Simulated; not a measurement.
# LuZrO3: one candidate of a structure search, part 2 of 2

The task: take a trial cell of LuZrO3 to zero force and stress.

DFT PBE, scalar-relativistic, plane waves, PAW. The steps go on from the part before.

### 4 Spin check on a coarse mesh

input.yaml reads:

```yaml
crystal:
  lattice:
    - [4.1682423977, 0.0, 0.0]
    - [0.0, 4.1682423977, 0.0]
    - [0.0, 0.0, 4.1682423977]
  atoms:
    - { symbol: Lu, position: [0.5, 0.5, 0.5] }
    - { symbol: Zr, position: [0.0, 0.0, 0.0], spin: 1.0 }
    - { symbol: O, position: [0.0, 0.5, 0.5] }
    - { symbol: O, position: [0.5, 0.5, 0.0] }
    - { symbol: O, position: [0.5, 0.0, 0.5] }
basis:
  ecutwfc: 420
kpoints:
  mp_grid: { grid: [4, 4, 4] }
hamiltonian:
  xc: pbe
scf:
  occupations: { method: gaussian, width: 0.1 }
  lower_state_search: "off"
output:
  forces: true
  stress: true
  eigenvalues: true
  populations: true
magnetization:
  spin_polarized: true
```

The run is started by

```
dft run input.yaml --threads 1 --pin off --max-ram 2560MiB --backend cpu --events-out ev --progress --plain --runs-dir out
```

Standard output (excerpt; [...] marks lines left out):

```text
[...]
SCF converged after 16 iterations
Magnetization: 0.9387 μB (27.9694 up, 27.0306 down)
Absolute magnetization: 1.1605 μB (∫|ρ↑−ρ↓|, with the PAW one-centre terms)
Spin contamination: 0.0155 ħ² per cell (⟨S²⟩ above its minimum at these occupations)
Per-site moments (μB) at R_I (Å): [(-0.0028636062842436654, 0.8596999945256251), (0.7447380171727627, 1.2157993918302146), (-0.034082385448053365, 0.8596999945256251), (-0.03408238544805318, 0.8596999945256251), (-0.034082385448053226, 0.8596999945256251)]
Free energy (F): -20621.158921 eV
[...]
E sigma→0 (E₀):  -20621.150802 eV
Entropy (-TS):   -0.016238 eV (-3.248 meV/atom)
Fermi energy:    12.166037 eV
[...]
--- Forces (eV/Å), atoms counted from 1 ---
  atom   1  Lu     0.00000000    -0.00000000     0.00000000
  atom   2  Zr    -0.00000000    -0.00000000    -0.00000000
  atom   3  O      0.00000000     0.00000000     0.00000000
  atom   4  O      0.00000000     0.00000000    -0.00000000
  atom   5  O     -0.00000000    -0.00000000     0.00000000
[...]
--- Stress (GPa, compression-positive) ---
        0.708550       0.000000       0.000000
        0.000000       0.708550       0.000000
        0.000000      -0.000000       0.708550
  P = ⅓ Tr σ = 0.7086 GPa (7.086 kbar)
--- Band table (eV; the first three rows and the last of 20) ---
[...]
--- Löwdin populations: 5 sites ---
  site symbol       q [e]    m [muB]
     0     Lu     24.3740     0.0191
     1     Zr     10.5519     1.0247
     2      O      6.6376    -0.0379
     3      O      6.6376    -0.0379
     4      O      6.6376    -0.0379
  spilling = 0.002932 (of n_electrons = 55.000000)
```

It took 7.2 s on 1 thread of Arm Neoverse V1, shared host; peak memory 0.36 GiB.

By site:

| atom | moment in the atom's sphere (μB) | Löwdin electrons |
| --- | --- | --- |
| Lu1 | 0.00 | 24.37 |
| Zr2 | 0.74 | 10.55 |
| O3 | -0.03 | 6.64 |
| O4 | -0.03 | 6.64 |
| O5 | -0.03 | 6.64 |

The Löwdin counts miss 0.16 of the 55 electrons, which the atomic orbitals do not span, so they are no charges.

The same cell is solved with trial moments on Zr. The largest site moment that stays is 0.74 μB and the cell's total 0.94 μB. The workflow keeps spin only above 0.25 μB on a site, so spin is kept from here on.

### 5 Relaxation on the finer mesh

The end of the coarse run is made exact in the group found at a tolerance of 0.06 Å and reduced to its primitive cell.

input.yaml reads:

```yaml
crystal:
  lattice:
    - [4.1682423977, 0.0, 0.0]
    - [0.0, 4.1682423977, 0.0]
    - [0.0, 0.0, 4.1682423977]
  atoms:
    - { symbol: Lu, position: [0.5, 0.5, 0.5] }
    - { symbol: Zr, position: [0.0, 0.0, 0.0], spin: 0.82 }
    - { symbol: O, position: [0.0, 0.5, 0.5] }
    - { symbol: O, position: [0.5, 0.5, 0.0] }
    - { symbol: O, position: [0.5, 0.0, 0.5] }
basis:
  ecutwfc: 420
kpoints:
  mp_grid: { grid: [10, 10, 10] }
hamiltonian:
  xc: pbe
scf:
  occupations: { method: gaussian, width: 0.1 }
output:
  forces: true
  stress: true
  eigenvalues: true
  populations: true
magnetization:
  spin_polarized: true
relax:
  adjacent_minimum: "off"
  f_tol: 0.01
  max_steps: 80
  cell: { stress_tol: 0.05 }
```

The run is started by

```
dft run input.yaml --threads 1 --pin off --max-ram 2560MiB --backend cpu --events-out ev --progress --plain --runs-dir out
```

Standard output (excerpt; [...] marks lines left out):

```text
Warning: RAYON_NUM_THREADS=1 ignored (pool sized by the plan → 1); use --threads N
Lu: projections on atomic orbitals take those of the free atom [Kr 4d10] 4f14 5s2 5p6 5d1 6s2, of charge +0.00 (hamiltonian.pseudopotentials.projection_atoms); the dataset's partial waves leave at most 5.1e-5 of an orbital's norm unspanned inside its sphere
[...]
[... 5 set-up lines as earlier in the session ...]
[...]
Crystal: 5 atoms, lattice volume = 72.420 Å³
Basis set: ecut = 420 eV, 1365 PW (Γ), exchange–correlation on 60×60×60 points (8 copies of the dense FFT grid, shifted against one another)
[...]
--- Relaxed structure (3 steps of the walk, 3 accepted, 1 SCFs on fresh bases) ---
  F+E_penalty+E_count = -20621.14808243 eV   max|allowed force component| = 1.683e-29 eV/Å   (the final SCF, on the basis selected at the relaxed cell)
  cell:  # Å, volume = 72.8844 Å³
    - [4.177132639402878, 1.3481509610710651e-33, 0.0]
    - [1.0913603018194335e-33, 4.177132639402878, 0.0]
    - [0.0, 0.0, 4.177132639402878]
  atoms:
    - { symbol: Lu, position: [0.5, 0.5, 0.5] }
    - { symbol: Zr, position: [3.742592455308371e-34, 2.1562261059340074e-35, -1.6941776546666614e-35] }
    - { symbol: O, position: [-1.1089162830554546e-34, 0.5, 0.5] }
    - { symbol: O, position: [0.5, 0.5, 3.6963876101835897e-35] }
    - { symbol: O, position: [0.5, 9.086952875035593e-35, 0.5] }
--- Löwdin populations: 5 sites ---
  site symbol       q [e]    m [muB]
     0     Lu     24.3682     0.0143
     1     Zr     10.5482     1.0778
     2      O      6.6407    -0.0388
     3      O      6.6407    -0.0388
     4      O      6.6407    -0.0388
  spilling = 0.002937 (of n_electrons = 55.000000)
```

Wall time 1.7 min (1 thread of Arm Neoverse V1, shared host); peak memory 0.53 GiB.

Relaxation path:

```csv
step,energy from step 1 (eV/cell),largest force component (eV/Å),pressure (GPa),volume (Å³)
1,0.0000,0.0000,0.94,72.42
2,0.0009,0.0000,-0.28,73.02
3,0.0003,0.0000,0.00,72.88
4,-0.0012,0.0000,0.04,72.88
```

Step 1 is the start. Step 4 repeats the geometry before it on a plane-wave basis chosen anew for that cell, so its energy need not be comparable with the rows above.

|  | before | after | change |
| --- | --- | --- | --- |
| a (Å) | 4.168 | 4.177 | +0.2 % |
| b (Å) | 4.168 | 4.177 | +0.2 % |
| c (Å) | 4.168 | 4.177 | +0.2 % |
| volume (Å³/atom) | 14.48 | 14.58 | +0.6 % |
| shortest distance (Å) | 2.084 | 2.089 | +0.2 % |
| space group (0.01 Å) | Pm-3m | Pm-3m | same |

Forces and stress were held to the start's 48 operations: a distortion of lower symmetry was not tested.

Site by site:

| atom | moment in the atom's sphere (μB) | Löwdin electrons |
| --- | --- | --- |
| Lu1 | 0.00 | 24.37 |
| Zr2 | 0.79 | 10.55 |
| O3 | -0.03 | 6.64 |
| O4 | -0.03 | 6.64 |
| O5 | -0.03 | 6.64 |

The Löwdin counts miss 0.16 of the 55 electrons, which the atomic orbitals do not span, so they are no charges.

### 6 Changed: mp_grid.grid [7, 7, 7]

input.yaml reads:

```yaml
crystal:
  lattice:
    - [4.1771326394, 0.0, 0.0]
    - [0.0, 4.1771326394, 0.0]
    - [0.0, 0.0, 4.1771326394]
  atoms:
    - { symbol: Lu, position: [0.5, 0.5, 0.5] }
    - { symbol: Zr, position: [0.0, 0.0, 0.0], spin: 0.82 }
    - { symbol: O, position: [0.0, 0.5, 0.5] }
    - { symbol: O, position: [0.5, 0.5, 0.0] }
    - { symbol: O, position: [0.5, 0.0, 0.5] }
basis:
  ecutwfc: 420
kpoints:
  mp_grid: { grid: [7, 7, 7] }
hamiltonian:
  xc: pbe
scf:
  occupations: { method: gaussian, width: 0.1 }
output:
  forces: true
  eigenvalues: true
  stress: true
magnetization:
  spin_polarized: true
```

The run is started by

```
dft run input.yaml --threads 1 --pin off --max-ram 2560MiB --backend cpu --events-out ev --progress --plain --runs-dir out
```

Standard output:

```text
Warning: RAYON_NUM_THREADS=1 ignored (pool sized by the plan → 1); use --threads N
[... 10 set-up lines as earlier in the session ...]
Crystal: 5 atoms, lattice volume = 72.884 Å³
Basis set: ecut = 420 eV, 1365 PW (Γ), exchange–correlation on 60×60×60 points (8 copies of the dense FFT grid, shifted against one another)
Bands: 34, of which v1, the nominal top of the filled ones, is band 28 counted from 1 (27 counted from 0)
Symmetry: 48 space group operations
Space group: Pm-3m (ITA 221), of the structure as read, at distance tolerance 4.2e-5 Å
Magnetic group: BNS 221.92 (UNI 1594), of the structure as read, at distance tolerance 4.2e-5 Å
k-points: 20 of 343
[... 7 set-up lines as earlier in the session ...]
Initial density: superposition of atomic densities (chi_scale 0.1, normalization cell, long waves kept (reshape's long-wave potential 0.00 eV rms))
Starting moments: Σ|m| = 0.82 μB on 1 of 5 sites
[... 2 set-up lines as earlier in the session ...]
SCF iter   1: F=—  HF=-20623.787611 eV  |F-HF|=—  |Δ(HF+E_count)|=         —  Δρ=4.61e-2 (↑4.61e-2 ↓4.47e-2)  dr2=7.54e0  dr2_m=2.25e-3  M=0.703 μB ∫|m|=0.786 μB  β_m=0.30  ethr=3.10e-3  ⟨swp⟩=6.2  Hψ=6112  notcnv=0
Mixer restart at iter 1: flushing history
preconditioner: auto → Kerker (q_TF=auto, 2.603 Å⁻¹)  [metal: Δε(μ)=0.012 eV  Ē_g=14.634 eV  σ=0.100 eV  W_gap=0.07  n_scr=18 (ndim 8)  ℏωp=31.1 eV  f_vac=0.000  D(μ)=3.87/eV (n_scr^D=32)]
spin=Collinear: Kerker preconditioning applied to the charge; magnetization (m = ρ↑ − ρ↓) channel mixes plain (no charge-response kernel on spin).
SCF iter   2: F=—  HF=-20622.628764 eV  |F-HF|=—  |Δ(HF+E_count)|=    1.16e0  Δρ=2.89e-2 (↑2.89e-2 ↓2.85e-2)  dr2=3.99e0  dr2_m=1.30e-3  M=0.742 μB ∫|m|=0.820 μB  β_m=0.49  ethr=3.10e-3  ⟨swp⟩=3.1  Hψ=2900  notcnv=0  defer=33
SCF iter   3: F=—  HF=-20621.617475 eV  |F-HF|=—  |Δ(HF+E_count)|=    1.01e0  Δρ=1.59e-2 (↑1.59e-2 ↓1.58e-2)  dr2=1.54e0  dr2_m=1.16e-3  M=0.767 μB ∫|m|=0.865 μB  β_m=0.50  ethr=3.10e-3  ⟨swp⟩=2.5  Hψ=2438  notcnv=0  defer=28
SCF iter   4: F=—  HF=-20621.081132 eV  |F-HF|=—  |Δ(HF+E_count)|=   5.36e-1  Δρ=8.00e-3 (↑8.00e-3 ↓7.94e-3)  dr2=1.69e-1  dr2_m=2.65e-3  M=0.833 μB ∫|m|=0.963 μB  β_m=0.62  ethr=2.79e-3  ⟨swp⟩=3.6  Hψ=3143  notcnv=0  defer=29
SCF iter   5: F=—  HF=-20621.135877 eV  |F-HF|=—  |Δ(HF+E_count)|=   5.47e-2  Δρ=4.37e-3 (↑4.37e-3 ↓4.23e-3)  dr2=5.71e-2  dr2_m=3.96e-3  M=0.918 μB ∫|m|=1.067 μB  β_m=0.81  ethr=3.07e-4  ⟨swp⟩=2.5  Hψ=3020  notcnv=0  defer=30
SCF iter   6: F=—  HF=-20621.146139 eV  |F-HF|=—  |Δ(HF+E_count)|=   1.03e-2  Δρ=1.73e-3 (↑1.73e-3 ↓1.23e-3)  dr2=3.11e-3  dr2_m=4.81e-4  M=0.977 μB ∫|m|=1.186 μB  β_m=0.90  ethr=1.04e-4  ⟨swp⟩=2.8  Hψ=2775  notcnv=0  defer=31
SCF iter   7: F=—  HF=-20621.147693 eV  |F-HF|=—  |Δ(HF+E_count)|=   1.55e-3  Δρ=9.51e-4 (↑9.51e-4 ↓5.73e-4)  dr2=9.93e-4  dr2_m=1.25e-4  M=0.981 μB ∫|m|=1.195 μB  β_m=0.95  ethr=5.66e-6  ⟨swp⟩=3.0  Hψ=3099  notcnv=0  defer=31
SCF iter   8: F=—  HF=-20621.147949 eV  |F-HF|=—  |Δ(HF+E_count)|=   2.56e-4  Δρ=3.27e-4 (↑3.27e-4 ↓1.88e-4)  dr2=6.75e-5  dr2_m=2.16e-5  M=0.983 μB ∫|m|=1.201 μB  β_m=0.98  ethr=1.81e-6  ⟨swp⟩=2.1  Hψ=2452  notcnv=0  defer=31
SCF iter   9: F=—  HF=-20621.148461 eV  |F-HF|=—  |Δ(HF+E_count)|=   5.12e-4  Δρ=7.19e-5 (↑7.19e-5 ↓2.80e-5)  dr2=4.29e-6  dr2_m=6.44e-7  M=0.985 μB ∫|m|=1.204 μB  β_m=0.99  ethr=1.23e-7  ⟨swp⟩=3.3  Hψ=3143  notcnv=0  defer=32
SCF iter  10: F=—  HF=-20621.148462 eV  |F-HF|=—  |Δ(HF+E_count)|=   4.20e-7  Δρ=2.35e-5 (↑2.35e-5 ↓1.82e-5)  dr2=5.62e-7  dr2_m=7.41e-8  M=0.985 μB ∫|m|=1.204 μB  β_m=0.99  ethr=7.80e-9  ⟨swp⟩=2.9  Hψ=2861  notcnv=0  defer=32
SCF iter  11: F=—  HF=-20621.148462 eV  |F-HF|=—  |Δ(HF+E_count)|=   3.42e-7  Δρ=1.51e-5 (↑1.51e-5 ↓6.84e-6)  dr2=2.33e-7  dr2_m=1.62e-8  M=0.985 μB ∫|m|=1.203 μB  β_m=0.90  ethr=1.02e-9  ⟨swp⟩=2.5  Hψ=2568  notcnv=0  defer=32
SCF iter  12: F=—  HF=-20621.148462 eV  |F-HF|=—  |Δ(HF+E_count)|=   5.41e-8  Δρ=3.66e-6 (↑2.67e-6 ↓3.66e-6)  dr2=2.18e-8  dr2_m=2.02e-9  M=0.985 μB ∫|m|=1.203 μB  β_m=0.95  ethr=4.23e-10  ⟨swp⟩=2.7  Hψ=2845  notcnv=0  defer=32
SCF iter  13: F=-20621.148462 eV  HF=-20621.148462 eV  |F-HF|=5.78e-10  |Δ(HF+E_count)|=   7.56e-9  Δρ=1.09e-6 (↑1.09e-6 ↓8.57e-7)  dr2=1.94e-9  dr2_m=1.69e-10  M=0.985 μB ∫|m|=1.203 μB  ethr=3.96e-11  ⟨swp⟩=9.1  Hψ=8357  notcnv=0
SCF 1 converged in 13 iterations: F = -20621.148462 eV  dr2 = 1.94e-9
SCF converged after 13 iterations
Magnetization: 0.9847 μB (27.9924 up, 27.0076 down)
Absolute magnetization: 1.2046 μB (∫|ρ↑−ρ↓|, with the PAW one-centre terms)
Spin contamination: 0.0168 ħ² per cell (⟨S²⟩ above its minimum at these occupations)
Per-site moments (μB) at R_I (Å): [(-0.004646300150304577, 0.8615336068762501), (0.7848153229088355, 1.2183925112846032), (-0.03330686156033808, 0.8615336068762501), (-0.033306861560338644, 0.8615336068762501), (-0.03330686156033871, 0.8615336068762501)]
Free energy (F): -20621.148462 eV
Harris-Foulkes:  -20621.148462 eV  (|F-HF|=5.78e-10)
Internal energy: -20621.130532 eV  (E = F + TS)
E sigma→0 (E₀):  -20621.139497 eV
Entropy (-TS):   -0.017930 eV (-3.586 meV/atom)
Fermi energy:    12.101724 eV
--- Per-component energies (eV) ---
  E_band       = -70.022694
  E_kinetic    = 1276.121288
  E_local      = -9173.796140  (includes V_loc(G=0)·N_el)
  E_nonlocal   = 800.348646
  E_hartree    = 3797.738823
  E_xc         = -601.675359
  E_vxc        = -732.195145  (∫ρ·V_xc dr)
  E_paw        = -10802.170031  (= ΣΔE_a)
  E_vpaw       = 164.010692  (= ΣTr[D̂ρ^β])
  E_aug_tail   = 0.007503  (compensation charges beyond the density's cutoff)
  E_ewald      = -5917.705262
  E_smearing   = -0.017930  (= −TS)
  E_closure    = 0.000000  (closes the sum)
  Σ components = -20621.148462   (vs F -20621.148462, Δ=0.00e0)
--- Forces (eV/Å), atoms counted from 1 ---
  atom   1  Lu     0.00000000    -0.00000000     0.00000000
  atom   2  Zr    -0.00000000     0.00000000    -0.00000000
  atom   3  O      0.00000000    -0.00000000    -0.00000000
  atom   4  O      0.00000000     0.00000000     0.00000000
  atom   5  O      0.00000000    -0.00000000     0.00000000
  max |Σ_I F_I| component: 3.37e-29 eV/Å
--- Stress (GPa, compression-positive) ---
        0.033182      -0.000000       0.000000
       -0.000000       0.033182       0.000000
        0.000000       0.000000       0.033182
  P = ⅓ Tr σ = 0.0332 GPa (0.332 kbar)
--- Band table (eV; the first three rows and the last of 40) ---
  k-point 0 ↑: bands = ["-41.3896", "-39.6283", "-17.5305", "-17.5305", "-17.5305", "-12.4905", "-12.4905", "-12.4905", "-6.3589", "-5.7228", "-5.7228", "8.3654", "8.3654", "8.3654", "8.8688", "8.8688", "8.8688", "9.0619", "9.0619", "9.0619", "9.9348", "10.4150", "10.4150", "10.4150", "10.9396", "10.9396", "11.3907", "11.3907", "11.3907", "11.9581", "11.9581", "11.9581", "12.0254", "17.5747"]
  k-point 1 ↑: bands = ["-41.3893", "-39.6282", "-17.5363", "-17.5299", "-17.5299", "-12.5796", "-12.4893", "-12.4893", "-6.2632", "-5.7177", "-5.5632", "8.1260", "8.3158", "8.3158", "8.6301", "8.7596", "8.7596", "8.8372", "9.0616", "9.0616", "9.9303", "10.2611", "10.2933", "10.2933", "10.9156", "11.1089", "11.3511", "11.3511", "11.4066", "12.0062", "12.2868", "12.2868", "12.5892", "17.4450"]
  k-point 2 ↑: bands = ["-41.3886", "-39.6278", "-17.5492", "-17.5284", "-17.5284", "-12.7652", "-12.4865", "-12.4865", "-6.1386", "-5.7061", "-5.1024", "7.6847", "8.1247", "8.2006", "8.2006", "8.2094", "8.5376", "8.5376", "9.0627", "9.0627", "9.9206", "10.1248", "10.1248", "10.1721", "10.4003", "11.2952", "11.2952", "11.5144", "12.0908", "12.1194", "12.9002", "12.9002", "13.7094", "17.1570"]
  k-point 19 ↓: bands = ["-41.3858", "-39.0733", "-16.9016", "-16.9008", "-16.9008", "-12.8831", "-12.8831", "-12.8828", "-4.7156", "-4.6810", "-4.6810", "6.6639", "6.7499", "6.7499", "6.9683", "7.5723", "7.5723", "9.7781", "9.7781", "9.8334", "9.9063", "9.9553", "9.9553", "10.0010", "10.1727", "10.1727", "10.1938", "12.5955", "12.6656", "12.6656", "13.6000", "13.6000", "15.6201", "19.8058"]
```

It took 12 s on 1 thread of Arm Neoverse V1, shared host; peak memory 0.41 GiB.

| run | ending | energy change | pressure (GPa) | gap (eV) | abs. moment (μB) | force (eV/Å) | cycles | time |
| --- | --- | --- | --- | --- | --- | --- | --- | --- |
| step 5 | converged | 0 | 0.0 | 0.00 | 1.21 | 0.00 | - | 1.7 min |
| variant | converged | -0.1 meV/atom | 0.0 | 0.00 | 1.20 | 0.00 | 13 | 12 s |

Changing the k-point mesh hardly moves the energy: -0.1 meV/atom.

### 7 Summary of results

The summary covers parts 1 to 2. Changes of volume or cell count from the first structure of part 1.

| quantity | value |
| --- | --- |
| symmetry at the end (tolerance 0.05 Å) | space group Pm-3m (No. 221) |
| conventional cell | a = 4.177 Å, b = 4.177 Å, c = 4.177 Å, α = 90.00°, β = 90.00°, γ = 90.00° |
| volume | 14.58 Å³/atom |
| energy over the elements (uncorrected; H, N, O, F and Cl as molecules) | -1.99 eV/atom |
| gap on the mesh | none (metal) |
| total moment | 0.98 μB/cell |

In words: The symmetry goes from space group Pmmm (No. 47) to space group Pm-3m (No. 221), and the volume per atom grows by 19.6 % from the first guess. A negative formation energy is needed for stability but isn't enough; other structures and compounds were not set against it here. No finished test with a distortion of lower symmetry is shown, so the end may be a saddle point. The runs treat Lu without spin-orbit coupling. An odd count of electrons in a cell without spin polarisation forces a partly filled band, so those cells are metals by count; spin or a larger cell could change that. Other magnetic orders were not searched.
